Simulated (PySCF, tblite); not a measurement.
# CH3GeO2 radical: geometry, infrared bands and EPR parameters

Wanted: the infrared bands and EPR parameters of CH3GeO2 radical (`O=[C](O)[GeH2]`), by calculation.

Computed with tblite 0.8.0 and PySCF 2.14.0, with density-fitted response routines of our own, on a single molecule in the gas phase. Atoms are numbered from 0 throughout.

## (1) Starting geometry

7 atoms, charge 0, multiplicity 2; geometry from: force field or distance geometry start.

Bonds of the start (Å): O0–C1 1.27, C1–O2 1.39, C1–Ge3 1.91, O2–H4 1.00, Ge3–H5 1.54, Ge3–H6 1.55.

## (2) Relaxing the molecule with GFN2-xTB

What the job is given:

```
{"job": {"kind": "relax", "xc": "GFN2-xTB", "basis": "xTB"}, "charge": 0, "multiplicity": 2}
O      0.991600    -1.426600     0.714600
C      0.493100    -0.356000     0.237600
O      1.329100     0.565100    -0.376500
Ge    -1.391100    -0.040500     0.339600
H      2.316800     0.410400    -0.447300
H     -1.661500     1.476300     0.424700
H     -2.074600    -0.623800    -0.919700
```

The run is started by

```console
$ OMP_NUM_THREADS=1 python probes_run.py task.json out
```

This one command runs all jobs of the session in turn.

**Question.** This job is followed by: GFN2-xTB harmonic vibrations, gas phase; UKS B3LYP, def2-TZVP-core on Ge, pcH-1 on C H O, non-relativistic, mean-field spin-orbit, GIAO. Predict these results of the whole session: strongest single infrared mode (GFN2-xTB); zero-point energy (GFN2-xTB); g(iso) (B3LYP); ⟨S²⟩; largest a(iso) (averaged by class); potential on the surface of density 0.002 e/bohr³, 1st and 99th percentile.

**Answer**, as computed:

| quantity | value |
| --- | --- |
| strongest single infrared mode (GFN2-xTB) | 1780 cm⁻¹, 1011 km/mol |
| zero-point energy (GFN2-xTB) | 21.3 kcal/mol |
| g(iso) (B3LYP) | 2.01268 |
| ⟨S²⟩ | 0.753 (exact 0.75) |
| largest a(iso) (averaged by class) | 73Ge on Ge3, -232.0 MHz |
| potential on the surface of density 0.002 e/bohr³, 1st and 99th percentile | -1.46 V and 2.61 V |

What this shows: Relaxing lowered the energy by 0.682 eV in 75 steps; the close pair that moved most is C1–Ge3, from 1.913 to 2.016 Å. No mode is imaginary among the 15: a minimum at this level. The strongest single mode, at 1780 cm⁻¹, moves mainly C1, H6 and O0. Unscaled tight-binding wavenumbers are off by several per cent, some by more. Its intensities can rank the bands wrongly. Ge3 carries the largest spin population, 0.80 e. The isotropic g lies 10.4 ppt above the free-electron value. The hyperfine terms hold no scalar relativity, which the heavier nuclei need. The conformer search found further structures of the same energy, which may be mirror or relabelled copies of this one.

Wall-clock times with 7 atoms in the input: PySCF, 54 s, on one thread of Arm Neoverse V2. The times give a sense of scale. The hosts were shared with other jobs, which can slow a run.
